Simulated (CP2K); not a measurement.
**C2H5ClGe (SMILES Cl/C=[CH]\[GeH3]) at PM6**

What is the vertical ionisation energy of C2H5ClGe at PM6? 

Program for the calculation: CP2K 2026.2.

3 further runs of the same task are left out: 2 that didn't finish, 1 set aside as unsound or not needed.

## (1) The structure to begin with

C2H5ClGe has 9 atoms, charge 0, and is taken as a singlet. SMILES: `Cl/C=[CH]\[GeH3]`. The shape comes from GFN2-xTB, which is rough for such elements, and wasn't checked as a minimum.

Bond lengths: Cl1–C2 1.712 Å, C2–C3 1.321 Å, C3–Ge4 1.947 Å, C2–H5 1.080 Å, C3–H6 1.080 Å, Ge4–H7 1.490 Å, Ge4–H8 1.490 Å, Ge4–H9 1.494 Å. Some angles: Cl1–C2–C3 119.0°, C2–C3–Ge4 119.2°, Cl1–C2–H5 114.4°, C3–C2–H5 126.6°, C2–C3–H6 118.8°, Ge4–C3–H6 122.0°, C3–Ge4–H7 110.7°, C3–Ge4–H8 110.7°, C3–Ge4–H9 109.0°, H7–Ge4–H8 109.0°.

## (2) Energy and gradient at PM6

File qs.inp:

```
&GLOBAL
  PROJECT qs
  RUN_TYPE ENERGY_FORCE
  PRINT_LEVEL MEDIUM
&END GLOBAL

&FORCE_EVAL
  METHOD Quickstep
  &DFT
    &QS
      METHOD PM6
      EPS_DEFAULT 1.0E-10
      &SE
        &COULOMB
          CUTOFF [angstrom] 50
          RC_RANGE [angstrom] 0
        &END COULOMB
        &EXCHANGE
          CUTOFF [angstrom] 50
          RC_RANGE [angstrom] 0
        &END EXCHANGE
      &END SE
    &END QS
    &POISSON
      PERIODIC NONE
      POISSON_SOLVER ANALYTIC
    &END POISSON
    &SCF
      SCF_GUESS ATOMIC
      EPS_SCF 1.0E-06
      MAX_SCF 80
      &DIAGONALIZATION
        ALGORITHM STANDARD
      &END DIAGONALIZATION
      &MIXING
        METHOD DIRECT_P_MIXING
        ALPHA 0.4
      &END MIXING
    &END SCF
    &PRINT
      &MOMENTS
        PERIODIC F
        REFERENCE COM
        MAX_MOMENT 1
      &END MOMENTS
      &MO ON
        ENERGIES T
        OCCUPATION_NUMBERS T
        NDIGITS 6
        &EACH
          QS_SCF 0
        &END EACH
        ADD_LAST NUMERIC
      &END MO
      &HIRSHFELD OFF
      &END HIRSHFELD
    &END PRINT
  &END DFT
  &SUBSYS
    &CELL
      ABC 15.6 15.5 16.5
      PERIODIC NONE
    &END CELL
    &COORD
      UNIT bohr
      Cl    -0.2577020    -0.2653742    -4.1529377
      C      1.5517864     1.4022335    -2.0512032
      C      1.1736144     1.0751219     0.3953496
      Ge    -1.4178237    -1.2840122     1.5139730
      H      2.9202883     2.6456922    -2.9159230
      H      2.3178058     2.1292111     1.7153800
      H     -3.9525323    -0.4966011     0.5713776
      H     -0.8629245    -3.8850312     0.5872324
      H     -1.4725313    -1.3212209     4.3367514
    &END COORD
    &TOPOLOGY
      &CENTER_COORDINATES
      &END CENTER_COORDINATES
    &END TOPOLOGY
  &END SUBSYS
  &PRINT
    &FORCES ON
    &END FORCES
  &END PRINT
&END FORCE_EVAL
```

Started as:

```sh
$ OMP_NUM_THREADS=1 cp2k.psmp -i qs.inp -o qs.out
```

Standard output:

```text
CP2K| version string:                                       CP2K version 2026.2
[...]
 GLOBAL| Method name                                                        CP2K
[...]
 GLOBAL| Run type                                                   ENERGY_FORCE
[...]
                             - Atoms:                                          9
[...]
                             - Spherical basis functions:                     26
[...]
 Number of electrons:                                                         24
[...]
     1 P_Mix/Diag. 0.40E+00    0.0     0.84924280       -18.7075880646 -1.87E+01
[...]
    17 DIIS/Diag.  0.20E-06    0.0     0.00000034       -23.7554058388 -4.25E-12
  *** SCF run converged in    17 steps ***
  Core-core repulsion energy [eV]:                           1323.72005090209404
  Core Hamiltonian energy [eV]:                             -1010.70592309009805
  Two-electron integral energy [eV]:                        -1918.86318952224133
  Electronic energy [eV]:                                   -1970.13751785121872
  Total energy [eV]:                                         -646.41746694912467
  Atomic reference energy [eV]:                               647.47590157726506
  Heat of formation [kcal/mol]:                                24.40808430301941
[...]
 SE_DIPOLE| Moment [Debye]         -0.36524524      -0.34123108      -1.07593552
 SE_DIPOLE| Derivative [a.u.]       0.00000000       0.00000000       0.00000000
 ENERGY| Total FORCE_EVAL ( QS ) energy [hartree]            -23.755405838846613
 FORCES| Atomic forces [hartree/bohr]
 FORCES|   Atom     x               y               z               |f|
 FORCES|      1 -4.69876915E-03 -4.41198717E-03 -1.64709201E-02   1.76871499E-02
 FORCES|      2  6.04050798E-04  5.77331764E-04 -3.56155209E-06   8.35584835E-04
 FORCES|      3 -6.25142909E-03 -5.73399888E-03  4.76483978E-03   9.72948133E-03
 FORCES|      4  1.18962850E-02  1.09617947E-02  5.41680467E-03   1.70594347E-02
 FORCES|      5  2.59720183E-03  2.34940615E-03 -2.58585123E-03   4.35336573E-03
 FORCES|      6 -7.57638937E-04 -6.07976290E-04  9.31354754E-03   9.36407068E-03
 FORCES|      7 -1.17053334E-02  7.37884153E-03 -7.34398693E-03   1.56651293E-02
 FORCES|      8  6.32409133E-03 -1.24030668E-02 -7.27826886E-03   1.57099775E-02
 FORCES|      9  1.99154159E-03  1.88965498E-03  1.41873967E-02   1.44505799E-02
 FORCES| Sum     1.38777878E-16  2.42861287E-17  6.66133815E-16
 FORCES| Total atomic force                                       6.80869572E-16
[...]
```

It took 0.44 s on 1 thread of Arm Neoverse N1, shared host; peak memory 0.14 GiB.

## (3) The doublet cation

File run.inp:

```
&GLOBAL
  PROJECT_NAME run
  RUN_TYPE ENERGY_FORCE
  PRINT_LEVEL MEDIUM
&END

&FORCE_EVAL
  METHOD Quickstep
  &DFT
    CHARGE 1
    MULTIPLICITY 2
    LSD T
    &QS
      METHOD PM6
      EPS_DEFAULT 1.0E-10
      &SE
        &COULOMB
          CUTOFF [angstrom] 50
          RC_RANGE [angstrom] 0
        &END
        &EXCHANGE
          CUTOFF [angstrom] 50
          RC_RANGE [angstrom] 0
        &END
      &END
    &END
    &POISSON
      PERIODIC NONE
      POISSON_SOLVER ANALYTIC
    &END
    &SCF
      SCF_GUESS ATOMIC
      EPS_SCF 1.0E-06
      MAX_SCF 40
      &OT
        MINIMIZER DIIS
        PRECONDITIONER FULL_SINGLE_INVERSE
      &END
      &OUTER_SCF
        EPS_SCF 1.0E-06
        MAX_SCF 10
      &END
    &END
    &PRINT
      &MOMENTS
        PERIODIC F
        REFERENCE COM
        MAX_MOMENT 1
      &END
      &MO_CUBES
        NLUMO 5
        NHOMO -1
        WRITE_CUBE F
      &END
      &HIRSHFELD OFF
      &END
    &END
  &END
  &SUBSYS
    &CELL
      ABC 15.6 15.5 16.5
      PERIODIC NONE
    &END
    &COORD
      UNIT bohr
      Cl    -0.2577020    -0.2653742    -4.1529377
      C      1.5517864     1.4022335    -2.0512032
      C      1.1736144     1.0751219     0.3953496
      Ge    -1.4178237    -1.2840122     1.5139730
      H      2.9202883     2.6456922    -2.9159230
      H      2.3178058     2.1292111     1.7153800
      H     -3.9525323    -0.4966011     0.5713776
      H     -0.8629245    -3.8850312     0.5872324
      H     -1.4725313    -1.3212209     4.3367514
    &END
    &TOPOLOGY
      &CENTER_COORDINATES
      &END
    &END
  &END
  &PRINT
    &FORCES ON
    &END
  &END
&END
```

Started as:

```sh
$ OMP_NUM_THREADS=1 cp2k.psmp -i run.inp -o run.out
```

Standard output:

```text
CP2K| version string:                                       CP2K version 2026.2
[...]
 GLOBAL| Method name                                                        CP2K
[...]
 GLOBAL| Run type                                                   ENERGY_FORCE
[...]
                             - Atoms:                                          9
[...]
                             - Spherical basis functions:                     26
[...]
 Number of electrons:                                                         12
[...]
     1 OT DIIS     0.80E-01    0.0     0.14830498       -19.5175361775 -1.95E+01
[...]
    29 OT DIIS     0.80E-01    0.0     0.00000085       -23.4020055468 -3.37E-10
  *** SCF run converged in    29 steps ***
  Core-core repulsion energy [eV]:                           1323.72005090209404
  Core Hamiltonian energy [eV]:                              -971.33816183052784
  Two-electron integral energy [eV]:                        -1978.36569003959266
  Electronic energy [eV]:                                   -1960.52100685032428
  Total energy [eV]:                                         -636.80095594823013
  Atomic reference energy [eV]:                               647.47590157726506
  Heat of formation [kcal/mol]:                               246.17011378529457
[...]
 SE_DIPOLE| Moment [Debye]         -2.35518163      -2.13591358       2.20412540
 SE_DIPOLE| Derivative [a.u.]       0.00000000       0.00000000       0.00000000
 *** WARNING in qs_scf_post_se.F:140 :: Printing of MO cube files not ***
 *** implemented for Semi-Empirical method.                           ***
 ENERGY| Total FORCE_EVAL ( QS ) energy [hartree]            -23.402005546978977
 FORCES| Atomic forces [hartree/bohr]
 FORCES|   Atom     x               y               z               |f|
 FORCES|      1  2.12764118E-02  1.95289178E-02  1.37246587E-02   3.19754685E-02
 FORCES|      2 -1.74102238E-02 -1.65923473E-02 -9.83082081E-02   1.01207340E-01
 FORCES|      3 -2.18957484E-02 -1.95763801E-02  6.44867771E-02   7.08604465E-02
 FORCES|      4  4.36751640E-03  4.10127608E-03  1.07511244E-02   1.23078162E-02
 FORCES|      5  1.00702238E-02  9.14182677E-03 -6.28352635E-03   1.49821596E-02
 FORCES|      6  5.90220773E-03  5.52143712E-03  1.49614473E-02   1.70049178E-02
 FORCES|      7 -1.23165768E-02  8.63516250E-03 -7.76150132E-03   1.69264586E-02
 FORCES|      8  7.51176016E-03 -1.31206336E-02 -7.68416557E-03   1.69594802E-02
 FORCES|      9  2.49442922E-03  2.36074072E-03  1.61133938E-02   1.64753372E-02
 FORCES| Sum     7.14706072E-16 -2.11636264E-16  7.91033905E-16
 FORCES| Total atomic force                                       1.08688974E-15
[...]
```

Run time: 1.8 s. Hardware: 1 thread of Arm Neoverse N1, shared host; peak memory 0.14 GiB.

## (4) What came out

Level: PM6.

| quantity | value |
| --- | --- |
| singlet C2H5ClGe: total energy | -23.75541 Eh |
| singlet C2H5ClGe: dipole moment | 1.19 D |
| singlet C2H5ClGe: HOMO energy | -10.01 eV |
| singlet C2H5ClGe: heat of formation at this unrelaxed shape | 24.4 kcal/mol |
| singlet C2H5ClGe: largest force on an atom | 0.910 eV/Å |
| doublet cation: total energy | -23.40201 Eh |
| doublet cation: heat of formation at this unrelaxed shape | 246.2 kcal/mol |
| doublet cation: largest force on an atom | 5.204 eV/Å |
| vertical ionisation energy (to the doublet cation) | 9.617 eV |

Removing an electron at fixed nuclei costs 9.62 eV (222 kcal/mol). The largest force (singlet C2H5ClGe) is 0.91 eV/Å: the shape isn't a stationary point for this species at this level.
